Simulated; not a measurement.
This script for a short molecular-dynamics run of CH₄S₂Si, SMILES CS[Si]S with the program's Python interface holds a mistake.

`md.py`:
```python
# -*- coding: utf-8 -*-
"""Molecular dynamics of one CH4S2Si molecule."""

import dft as az
import numpy as np

system = (
    az.Crystal.molecule()
    .atom("C", (0.2106, 1.2279, -0.3026))
    .atom("S", (-0.35, 0.494, 1.2349))
    .atom("Si", (0.7278, -1.3426, 1.2676))
    .atom("S", (-0.0012, -2.5907, -0.2442))
    .atom("H", (-0.3323, 2.2354, -0.4267))
    .atom("H", (-0.1235, 0.672, -1.1723))
    .atom("H", (1.2701, 1.439, -0.3255))
    .atom("H", (-1.3092, -2.192, -0.0869))
)

model = (
    system.calculation()
    .basis(gaussian="def2-SVP")
    .functional("blyp")
    .spin("collinear", total=2)
)
symbols = [site.symbol for site in system.cartesian_sites]
start = np.array([site.position_ang for site in system.cartesian_sites], dtype=float)
r = model.relax(force_tolerance=0.02, max_steps=30).run().report
end = np.array(r["positions_ang"])
minimum = az.Crystal.molecule()
for symbol, place in zip(symbols, end):
    minimum = minimum.atom(symbol, place.tolist())

# dynamics from the relaxed geometry
model = (
    minimum.calculation()
    .basis(gaussian="def2-SVP")  # the orbital basis, by name
    .functional("blyp")
    .spin("collinear", total=2)
    .md("nve", timestep=0.5, steps=40, temperature=800, initial_velocities="maxwell_boltzmann", seed=15)
)
frames = []
outcome = model.session().plan().execute(on_event=lambda e: frames.append(e["data"]) if e["event"] == "md_step" else None)
print("t (fs)   E_pot (eV)      E_kin (eV)   T (K)   d(0-1) (A)")
for f in frames[::2]:
    xyz = np.array(f["positions_ang"])
    print(f"{f['time_fs']:6.2f} {f['lagrangian_ev']:14.5f} {f['e_kin_ev']:10.5f} {f['temperature_k']:8.1f} {np.linalg.norm(xyz[0] - xyz[1]):9.4f}")
kept = np.array([f["conserved_ev"] for f in frames])
print(f"conserved energy moves by at most {1000 * np.ptp(kept):.3f} meV")
```

`python md.py` gives:
```text
t (fs)   E_pot (eV)      E_kin (eV)   T (K)   d(0-1) (A)
  0.00   -30638.52805    0.62045    800.0    1.8697
  1.00   -30638.43730    0.53082    684.4    1.8754
  2.00   -30638.26843    0.36625    472.2    1.8805
  3.00   -30638.25195    0.34926    450.3    1.8847
  4.00   -30638.36607    0.45969    592.7    1.8877
  5.00   -30638.40489    0.49809    642.2    1.8901
  6.00   -30638.31768    0.41251    531.9    1.8923
  7.00   -30638.18788    0.28434    366.6    1.8949
  8.00   -30638.11232    0.20957    270.2    1.8979
  9.00   -30638.13894    0.23576    304.0    1.9014
 10.00   -30638.24168    0.33697    434.5    1.9053
 11.00   -30638.32884    0.42219    544.4    1.9094
 12.00   -30638.29802    0.39132    504.6    1.9133
 13.00   -30638.17352    0.27036    348.6    1.9163
 14.00   -30638.15292    0.25043    322.9    1.9177
 15.00   -30638.27077    0.36458    470.1    1.9176
 16.00   -30638.33064    0.42381    546.5    1.9165
 17.00   -30638.27033    0.36529    471.0    1.9149
 18.00   -30638.17794    0.27432    353.7    1.9131
 19.00   -30638.13745    0.23424    302.0    1.9114
 20.00   -30638.17500    0.27137    349.9    1.9097
conserved energy moves by at most 6.124 meV
```

No error stopped it. What is wrong with the input all the same?

The fault: the spin state is higher than the ground state's. Mended:

```diff
--- before
+++ after
@@ -22,3 +22,2 @@
     .functional("blyp")
-    .spin("collinear", total=2)
 )
@@ -26,3 +25,3 @@
 start = np.array([site.position_ang for site in system.cartesian_sites], dtype=float)
-r = model.relax(force_tolerance=0.02, max_steps=30).run().report
+r = model.relax(force_tolerance=0.02, max_steps=100).run().report
 end = np.array(r["positions_ang"])
@@ -37,3 +36,2 @@
     .functional("blyp")
-    .spin("collinear", total=2)
     .md("nve", timestep=0.5, steps=40, temperature=800, initial_velocities="maxwell_boltzmann", seed=15)
```

After the fix:

```console
$ python md.py
t (fs)   E_pot (eV)      E_kin (eV)   T (K)   d(0-1) (A)
  0.00   -30640.23230    0.62045    800.0    1.8546
  1.00   -30640.14813    0.53745    693.0    1.8590
  2.00   -30639.99003    0.38304    493.9    1.8629
  3.00   -30639.95809    0.35083    452.4    1.8659
  4.00   -30640.04305    0.43266    557.9    1.8679
  5.00   -30640.06997    0.45895    591.8    1.8694
  6.00   -30639.98306    0.37345    481.5    1.8711
  7.00   -30639.85621    0.24828    320.1    1.8734
  8.00   -30639.78940    0.18229    235.0    1.8764
  9.00   -30639.83120    0.22338    288.0    1.8801
 10.00   -30639.93808    0.32841    423.4    1.8843
 11.00   -30640.00091    0.38963    502.4    1.8887
 12.00   -30639.93635    0.32596    420.3    1.8929
 13.00   -30639.81133    0.20421    263.3    1.8960
 14.00   -30639.80320    0.19596    252.7    1.8974
 15.00   -30639.90727    0.29693    382.9    1.8971
 16.00   -30639.95369    0.34264    441.8    1.8955
 17.00   -30639.88513    0.27559    355.3    1.8931
 18.00   -30639.78063    0.17281    222.8    1.8901
 19.00   -30639.74194    0.13476    173.8    1.8866
 20.00   -30639.80786    0.19988    257.7    1.8826
conserved energy moves by at most 5.476 meV
```

What to keep in mind:
- Total energies depend on the basis set; only differences at equal settings carry meaning.
- The trajectory is only some femtoseconds long, so its temperature is not equilibrated; where the script doesn't relax first, it starts from a rough generated geometry.
- The temperature counts the internal degrees of freedom alone.
- Hardware and time: 110 s on 1 thread of Intel(R) Xeon(R) Platinum 8488C (Sapphire Rapids), on a shared host, peak memory 0.21 GiB.

(A comment or docstring line of the script was reworded after the run, the code is as it ran; lines on the test bed's own set-up are left out of the output.)
